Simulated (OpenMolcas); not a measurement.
**A workflow on C3H10Si (trimethylsilane)**

Wanted: a single-point energy (HF/ANO-R0), then the energy (CASSCF(2,2)/ANO-R1), then an energy scan (CASPT2(2,2)/ANO-R1), then an energy scan (SC-NEVPT2(2,2)/ANO-R1), then the energy along one coordinate (MC-PDFT[tPBE](2,2)/ANO-R1) of C3H10Si (trimethylsilane). 

The results are computed with OpenMolcas 26.06.

**1. The system as given**

The species is C3H10Si (14 atoms), meant as a singlet with charge 0. As SMILES, `C[SiH](C)C`. The shape is that of a PBE0-D4/def2-TZVP optimisation.

Bond lengths: C1–Si2 1.874 Å, Si2–C3 1.874 Å, Si2–C4 1.874 Å, C1–H5 1.093 Å, C1–H6 1.093 Å, C1–H7 1.094 Å, Si2–H8 1.494 Å, C3–H9 1.094 Å, C3–H10 1.093 Å, C3–H11 1.093 Å, C4–H12 1.093 Å, C4–H13 1.094 Å, C4–H14 1.093 Å. Some angles: C1–Si2–C3 110.3°, C1–Si2–C4 110.3°, C3–Si2–C4 110.3°, C1–Si2–H8 108.6°, C3–Si2–H8 108.6°, C4–Si2–H8 108.6°, Si2–C1–H5 111.2°, Si2–C1–H6 111.1°, Si2–C1–H7 110.9°, Si2–C3–H9 110.9°.

**2. The energy at HF/ANO-R0 (sfX2C) (run 1)**

Contents of mol.xyz:

```xyz
14

C     -0.956800     1.082600    -1.038400
Si    -0.338800    -0.014600     0.348900
C      1.239400     0.684100     1.077800
C     -0.051300    -1.756700    -0.277600
H     -1.888100     0.697200    -1.460900
H     -1.145900     2.098700    -0.683100
H     -0.221600     1.141300    -1.845900
H     -1.379500    -0.059300     1.420400
H      2.029000     0.733500     0.322800
H      1.601800     0.063500     1.901200
H      1.081800     1.694100     1.464300
H     -0.968800    -2.184000    -0.689800
H      0.706900    -1.767300    -1.065700
H      0.291900    -2.413100     0.526000
```

Contents of step1.inp:

```
* C3H10Si Hartree-Fock

&GATEWAY
 Coord=mol.xyz
 Basis=ANO-R0
 Group=NoSym

&SEWARD

&SCF
 PrOrbitals=0

&LOCALISATION
 Occupied
 Freeze
 Pipek-Mezey

&LOCALISATION
 FileOrb=$Project.LocOrb
 Virtual
 Pipek-Mezey
```

On the command line:

```bash
$ export MOLCAS_MEM=1860
$ pymolcas step1.inp > step1.log
```

Standard output, shortened:

```text
--- Start Module: gateway ---
[...]
--- Stop Module: gateway /rc=_RC_ALL_IS_WELL_ ---
[...]
      Basis functions           34
[...]
       Convergence after   9 Iterations
[...]
::    Total SCF energy                               -408.2074300885
[...]
      Total spin, S                                     0.0000000000
[...]
      Total electronic charge=   42.000000
      Total            charge=   -0.000000
[...]
      Dipole Moment (debye):
      Origin of the operator (angstrom)=   -0.0891   -0.0038    0.0917
                   X=  6.9126E-01               Y=  2.9270E-02               Z= -7.1161E-01           Total=  9.9252E-01
      Quadrupole Moment (debye*angstrom):
[...]
--- Start Module: localisation ---
[...]
--- Stop Module: localisation /rc=_RC_ALL_IS_WELL_ ---
--- Start Module: localisation ---
[...]
--- Stop Module: localisation /rc=_RC_ALL_IS_WELL_ ---
[...]
```

Run time: 5.1 s. Hardware: 1 thread of Intel Xeon Platinum 8259CL at 2.50GHz (Skylake/Cascade Lake), shared host; peak memory 0.41 GiB.

**3. A single-point energy at CASSCF(2,2)/ANO-R1 (sfX2C, RICD fitting) (run 2)**

mol.xyz is that of step 2.

Contents of step2.inp:

```
* C3H10Si CASSCF
&GATEWAY
Coord = mol.xyz
Basis = ANO-R0
Group = NoSym
&SEWARD
&RASSCF
FileOrb = $CurrDir/step1.LocOrb
Alter = 1
1 22 23
Spin = 1
Nactel = 2 0 0
Inactive = 20
Ras2 = 2
OrbListing = Nothing
>>> COPY $Project.RunFile RUNFIL1
>>> COPY $Project.RasOrb INPORB
&GATEWAY
Coord = mol.xyz
Basis = ANO-R1
Group = NoSym
RICD
&SEWARD
>>> COPY $Project.RunFile RUNFIL2
&EXPBAS
&RASSCF
FileOrb = $Project.ExpOrb
Spin = 1
Nactel = 2 0 0
Inactive = 20
Ras2 = 2
OrbListing = Nothing
```

On the command line:

```bash
$ export MOLCAS_MEM=1860
$ pymolcas step2.inp > step2.log
```

Standard output, shortened:

```text
--- Start Module: gateway ---
[...]
      Basis functions           34
[...]
      Number of active orbitals                  2
[...]
      Spin quantum number                      0.0
[...]
      Active orbitals                            2
[...]
      Number of CSFs                             3
[...]
      Number of root(s) required                 1
[...]
      Convergence after  9 iterations
[...]
      printout of CI-coefficients larger than  0.05 for root  1
      energy=    -408.214286
      conf/sym  11     Coeff  Weight
             1  20   0.99633 0.99268
             3  02  -0.08554 0.00732
      Natural orbitals and occupation numbers for root  1
      sym 1:   1.985366   0.014634
      ************************************************************************************************************************
      *                                                    Final results                                                     *
[...]
::    RASSCF root number  1 Total energy:   -408.21428645
[...]
      Basis functions          110
[...]
      Convergence after 13 iterations
[...]
::    RASSCF root number  1 Total energy:   -409.09528387
[...]
      Total electronic charge=   42.000000
      Total            charge=   -0.000000
[...]
```

It took 20 s on 1 thread of Intel Xeon Platinum 8259CL at 2.50GHz (Skylake/Cascade Lake), shared host; peak memory 0.41 GiB.

**4. An energy scan at CASPT2(2,2)/ANO-R1 (sfX2C, RICD fitting, ipea shift 0.25 Eh, pt2 variant SS) (run 3)**

Contents of step3.inp:

```
* C3H10Si CASPT2
>>> EXPORT MOLCAS_PRINT=2
>>> COPY $CurrDir/step2.RasOrb $Project.RasOrb
>>> ForEach K in (1, 2, 3, 4, 5, 6, 7, 8, 9)
&gateway
coord
$CurrDir/point$K.xyz
basis
ANO-R1
group
NoSym
ricd
&seward
&rasscf
fileorb
$Project.RasOrb
spin
1
nactel
2 0 0
inactive
20
ras2
2
orblisting
Nothing
&caspt2
imaginary
0.2
frozen
8
>>> EndDo
```

On the command line:

```bash
$ export MOLCAS_MEM=1860
$ pymolcas step3.inp > step3.log
```

Standard output:

```text
--- Start Module: gateway ---

                                              &GATEWAY

                       available to each process: 1.9 GB of memory, 1 thread

++    Symmetry information:
      ---------------------

                    Character Table for C1

                             E
                    a        1  x, y, xy, Rz, z, xz, Ry, yz, Rx, I
--

++    Basis set information:
      ----------------------

      Basis set label: C.ANO-R...3S2P1D.

      Electronic valence basis set:
      ------------------
      Associated Effective Charge   6.000000 au
      Associated Actual Charge      6.000000 au
      Nuclear Model: Finite nucleus - Gaussian distribution
        Gaussian exponent, Xi/bohr**(-2):  6.80775E+08

      Shell  nPrim  nBasis  Cartesian Spherical Contaminant
         s      12       3        X
         p       7       2        X
         d       3       1                 X

      Basis set label: SI.ANO-R...4S3P1D.

      Electronic valence basis set:
      ------------------
      Associated Effective Charge  14.000000 au
      Associated Actual Charge     14.000000 au
      Nuclear Model: Finite nucleus - Gaussian distribution
        Gaussian exponent, Xi/bohr**(-2):  4.34677E+08

      Shell  nPrim  nBasis  Cartesian Spherical Contaminant
         s      16       4        X
         p      11       3        X
         d       7       1                 X

      Basis set label: C.ANO-R...3S2P1D.

      Electronic valence basis set:
      ------------------
      Associated Effective Charge   6.000000 au
      Associated Actual Charge      6.000000 au
      Nuclear Model: Finite nucleus - Gaussian distribution
        Gaussian exponent, Xi/bohr**(-2):  6.80775E+08

      Shell  nPrim  nBasis  Cartesian Spherical Contaminant
         s      12       3        X
         p       7       2        X
         d       3       1                 X

      Basis set label: H.ANO-R...2S1P.

      Electronic valence basis set:
      ------------------
      Associated Effective Charge   1.000000 au
      Associated Actual Charge      1.000000 au
      Nuclear Model: Finite nucleus - Gaussian distribution
        Gaussian exponent, Xi/bohr**(-2):  2.12482E+09

      Shell  nPrim  nBasis  Cartesian Spherical Contaminant
         s       7       2        X
         p       4       1        X
--

++    Molecular structure info:
      -------------------------

                    ************************************************
                    **** Cartesian Coordinates / bohr, angstrom ****
                    ************************************************

     Center  Label                x              y              z                     x              y              z
        1      C1              -2.004676       2.037374      -1.759889             -1.060829       1.078132      -0.931293
        2      SI2             -0.836826      -0.036033       0.861728             -0.442829      -0.019068       0.456007
        3      C3               2.145540       1.284318       2.239150              1.135371       0.679632       1.184907
[... 10 lines of this table left out ...]
       14      H14              0.355025      -4.568541       1.196399              0.187871      -2.417568       0.633107

                    ***************************************
                    *    InterNuclear Distances / bohr    *
                    ***************************************

               1 C1            2 SI2           3 C3            4 C4            5 H5            6 H6
    1 C1       0.000000
    2 SI2      3.540589        0.000000
    3 C3       5.812375        3.540498        0.000000
    4 C4       5.812366        3.540437        5.812412        0.000000
[... 9 lines of this table left out ...]
   14 H14      7.612223        4.698525        6.208804        2.065273        8.100323        9.235626

               7 H7            8 H8            9 H9           10 H10          11 H11          12 H12
    7 H7       0.000000
    8 H8       6.687035        0.000000
    9 H9       5.956314        6.687087        0.000000
   10 H10      8.133992        5.554099        3.339391        0.000000
   11 H11      6.803503        5.554089        3.339506        3.337996        0.000000
   12 H12      6.801044        5.554569        8.133283        8.099967        9.235478        0.000000
   13 H13      5.955120        6.687054        5.954851        6.801746        8.133013        3.339478
   14 H14      8.133147        5.553966        6.802987        5.897811        8.100170        3.337933

              13 H13          14 H14
   13 H13      0.000000
   14 H14      3.339415        0.000000

                    *******************************************
                    *    InterNuclear Distances / angstrom    *
                    *******************************************

               1 C1            2 SI2           3 C3            4 C4            5 H5            6 H6
    1 C1       0.000000
    2 SI2      1.873599        0.000000
    3 C3       3.075776        1.873551        0.000000
    4 C4       3.075772        1.873518        3.075796        0.000000
[... 9 lines of this table left out ...]
   14 H14      4.028215        2.486353        3.285557        1.092895        4.286506        4.887283

[... 166 lines left out ...]
      Convergence after 12 iterations
[... 12 lines left out ...]
      conf/sym  11     Coeff  Weight
[... 14 lines left out ...]
      RASSCF energy for state  1                   -409.08503322
[... 47 lines left out ...]
      Dipole Moment (debye):
[... 114 lines left out ...]
      Imaginary shift                            0.20
[... 50 lines left out ...]
      Total energy:            -409.6322953020
[... 312 lines left out ...]
                                         RASSCF iterations: Energy and convergence statistics
[... 21 lines left out ...]
      energy=    -409.095281
[... 11 lines left out ...]
++    Final optimization conditions:
[... 17 lines left out ...]
      Von Neumann Entropy (Root   1) =  0.07184
[... 106 lines left out ...]
 ###    WARNING: User changed nr of frozen orbitals.                         ###
[... 88 lines left out ...]
      Reference energy:        -409.0952805714
[... 247 lines left out ...]
      Nuclear repulsion energy =  174.69626630
[... 89 lines left out ...]
      printout of CI-coefficients larger than  0.05 for root  1
[... 9 lines left out ...]
      *                                                    Final results                                                     *
[... 19 lines left out ...]
::    RASSCF root number  1 Total energy:   -409.09077587
[... 93 lines left out ...]
      Spin density orbitals for root   1 are written to the SPDORB.1 file
[... 98 lines left out ...]
  FINAL CASPT2 RESULT:
[... 25 lines left out ...]
::    CASPT2 Root  1     Total energy:   -409.63585029
[... 310 lines left out ...]
      Note: transformation to natural orbitals
[... 8 lines left out ...]
      Natural orbitals and occupation numbers for root  1
[... 20 lines left out ...]
      Final state energy(ies):
[... 95 lines left out ...]
      Natural orbitals for root   1 are written to the RASORB.1 file
[... 72 lines left out ...]
 Compute H0 matrices for state    1
[... 33 lines left out ...]
      Reference weight:           0.83468
[... 320 lines left out ...]
      Convergence after 10 iterations
[... 12 lines left out ...]
      conf/sym  11     Coeff  Weight
[... 14 lines left out ...]
      RASSCF energy for state  1                   -409.04003581
[... 47 lines left out ...]
      Dipole Moment (debye):
[... 112 lines left out ...]
      Imaginary shift                            0.20
[... 49 lines left out ...]
      Total energy:            -409.5820460797
[... 312 lines left out ...]
                                         RASSCF iterations: Energy and convergence statistics
[... 21 lines left out ...]
      energy=    -409.005202
[... 11 lines left out ...]
++    Final optimization conditions:
[... 17 lines left out ...]
      Von Neumann Entropy (Root   1) =  0.39981
[... 104 lines left out ...]
 ###    WARNING: User changed nr of frozen orbitals.                         ###
[... 86 lines left out ...]
      Reference energy:        -409.0052024338
[... 247 lines left out ...]
      Nuclear repulsion energy =  171.37550089
[... 89 lines left out ...]
      printout of CI-coefficients larger than  0.05 for root  1
[... 9 lines left out ...]
      *                                                    Final results                                                     *
[... 19 lines left out ...]
::    RASSCF root number  1 Total energy:   -408.97646805
[... 93 lines left out ...]
      Spin density orbitals for root   1 are written to the SPDORB.1 file
[... 96 lines left out ...]
  FINAL CASPT2 RESULT:
[... 25 lines left out ...]
::    CASPT2 Root  1     Total energy:   -409.51559881
[... 310 lines left out ...]
      Note: transformation to natural orbitals
[... 8 lines left out ...]
      Natural orbitals and occupation numbers for root  1
[... 20 lines left out ...]
      Final state energy(ies):
[... 95 lines left out ...]
      Natural orbitals for root   1 are written to the RASORB.1 file
[... 72 lines left out ...]
 Compute H0 matrices for state    1
[... 32 lines left out ...]
      Reference weight:           0.83507
[... 320 lines left out ...]
      Convergence after  9 iterations
[... 12 lines left out ...]
      conf/sym  11     Coeff  Weight
[... 14 lines left out ...]
      RASSCF energy for state  1                   -408.95229147
[... 47 lines left out ...]
      Dipole Moment (debye):
[... 17 lines left out ...]
++    Static properties:
      ------------------

      LoProp Charges per center

                   C1       SI2      C3       C4       H5       H6       H7       H8       H9       H10
      Nuclear      6.0000  14.0000   6.0000   6.0000   1.0000   1.0000   1.0000   1.0000   1.0000   1.0000
      Electronic  -6.9521 -13.2486  -6.9521  -6.9521  -0.7621  -0.7621  -0.7702  -1.0117  -0.7702  -0.7621

      Total       -0.9521   0.7514  -0.9521  -0.9521   0.2379   0.2379   0.2298  -0.0117   0.2298   0.2379

                   H11      H12      H13      H14
      Nuclear      1.0000   1.0000   1.0000   1.0000
      Electronic  -0.7621  -0.7621  -0.7702  -0.7621

      Total        0.2379   0.2379   0.2298   0.2379
--

      Natural Bond Order analysis for root number:  1

++    Natural Bond Order analysis
      ---------------------------
      Based on LoProp computed density
      -------------------------------------------------------------------------------------
      Atom A       Atom B       Bond Order
      -------------------------------------------------------------------------------------
      NBO located      0.997 non-bonded electrons on atom C1
      NBO located      0.998 non-bonded electrons on atom SI2
      NBO located      1.000 non-bonded electrons on atom SI2
      NBO located      0.999 non-bonded electrons on atom SI2
      NBO located      1.000 non-bonded electrons on atom SI2
      NBO located      1.000 non-bonded electrons on atom SI2
      NBO located      0.997 non-bonded electrons on atom C3
      NBO located      0.997 non-bonded electrons on atom C4
      The remaining   17.295 electrons are to be considered as diffuse
--

--

      Average orbitals are written to the RASORB file
      Natural orbitals for root   1 are written to the RASORB.1 file
      Spin density orbitals for root   1 are written to the SPDORB.1 file

--- Stop Module: rasscf /rc=_RC_ALL_IS_WELL_ ---
--- Module rasscf spent 5 seconds ---

--- Start Module: caspt2 ---

                                              &CASPT2

                       available to each process: 1.9 GB of memory, 1 thread

 ###############################################################################
 ###    WARNING: User changed nr of frozen orbitals.                         ###
 ###############################################################################

++    Wave function specifications:
      -----------------------------

      Number of closed shell electrons          24
      Number of electrons in active shells       2
      Max number of holes in RAS1 space          0
      Max number of electrons in RAS3 space      0
      Number of inactive orbitals               12
      Number of active orbitals                  2
      Number of secondary orbitals              88
      Spin quantum number                      0.0
      State symmetry                             1
      Number of CSFs                             3
      Number of CASSCF root(s) available         1
      CASPT2 state passed to geometry opt.       1
      A file JOBMIX will be created
      This is a CASSCF or RASSCF reference function
--

++    Orbital specifications:
      -----------------------

      Symmetry species                           1
                                                 a
      Frozen orbitals                            8
      Inactive orbitals                         12
      Active orbitals                            2
      Secondary orbitals                        88
      Deleted orbitals                           0
      Number of basis functions                110
--

++    CASPT2 specifications:
      ----------------------

      Type of calculation                        SS-CASPT2
      Fock operator                              state-specific
      IPEA shift                                 0.25
      Real shift                                 0.00
      Imaginary shift                            0.20
      The input orbitals will be transformed to quasi-canonical
--

--------------------------------------------------------------------------------
 Estimated memory requirements:
  POLY3 :                   250070
  RHS:                      902512
  SIGMA :                   860896
  PRPCTL:                        0
 Available workspace:    232481112

++ CASPT2 computation for group   1

********************************************************************************
 Multi-State initialization phase begins for group   1
--------------------------------------------------------------------------------
********************************************************************************
 Compute H0 matrices for state    1
--------------------------------------------------------------------------------
--------------------------------------------------------------------------------
 H0 matrices have been computed.

********************************************************************************
  CASPT2 EQUATION SOLUTION
--------------------------------------------------------------------------------

  Total nr of CASPT2 parameters:
   Before reduction:      794420
   After  reduction:      777714

 Variance of |WF0>:       1.6560889098

 The contributions to the second order correlation energy in atomic units.
-----------------------------------------------------------------------------------------------------------------------------
  IT.      VJTU        VJTI        ATVX        AIVX        VJAI        BVAT        BJAT        BJAI        TOTAL       RNORM
-----------------------------------------------------------------------------------------------------------------------------
   1     0.000000   -0.000020    0.000000   -0.002037   -0.008679   -0.000089   -0.020794   -0.501271   -0.532890    0.000774
   2     0.000000   -0.000020    0.000000   -0.002057   -0.008683   -0.000089   -0.020801   -0.501282   -0.532932    0.000089
   3     0.000000   -0.000020    0.000000   -0.002057   -0.008682   -0.000089   -0.020799   -0.501280   -0.532929    0.000007
-----------------------------------------------------------------------------------------------------------------------------

  FINAL CASPT2 RESULT:

      Reference energy:        -408.9522914718
      E2 (Non-variational):      -0.5329279808
      Shift correction:          -0.0032935788
      E2 (Variational):          -0.5362215597
      Total energy:            -409.4885130315
      Residual norm:              0.0000009395
      Reference weight:           0.83587

      Contributions to the CASPT2 correlation energy
      Active & Virtual Only:         -0.0000894184
      One Inactive Excited:          -0.0228566195
      Two Inactive Excited:          -0.5099819429

++ Denominators, etc.
--------------------------------------------------------------------------------------------------------------
 Report on small energy denominators, large coefficients, and large energy contributions.
CASE  SYMM ACTIVE-MIX  NON-ACTIVE INDICES          DENOMINATOR     RHS VALUE       COEFFICIENT     CONTRIBUTION
--

   (Skipping property calculation,
    use PROP keyword to activate)
--

  Total CASPT2 energies:
::    CASPT2 Root  1     Total energy:   -409.48851303

  A NEW JOBIPH FILE NAMED 'JOBMIX' IS PREPARED.
********************************************************************************
--- Stop Module: caspt2 /rc=_RC_ALL_IS_WELL_ ---
--- Module caspt2 spent 2 seconds ---

>>> END FOREACH

.##################.
.# Happy landing! #.
.##################.

    Timing: Wall=138.90 User=127.04 System=8.47
```

Wall time 2.3 min (1 thread of Intel Xeon Platinum 8259CL at 2.50GHz (Skylake/Cascade Lake), shared host); peak memory 0.091 GiB.

The scan, from its lowest point:

| H8–Si2 (Å) | energy (kJ/mol) |
| --- | --- |
| 1.345 | 23.9 |
| 1.494 | 0.0 |
| 1.644 | 14.5 |
| 1.868 | 68.6 |
| 2.167 | 155.8 |
| 2.540 | 251.4 |
| 2.989 | 330.3 |
| 3.587 | 381.5 |
| 4.483 | 401.4 |

[end of part 1 of 3]
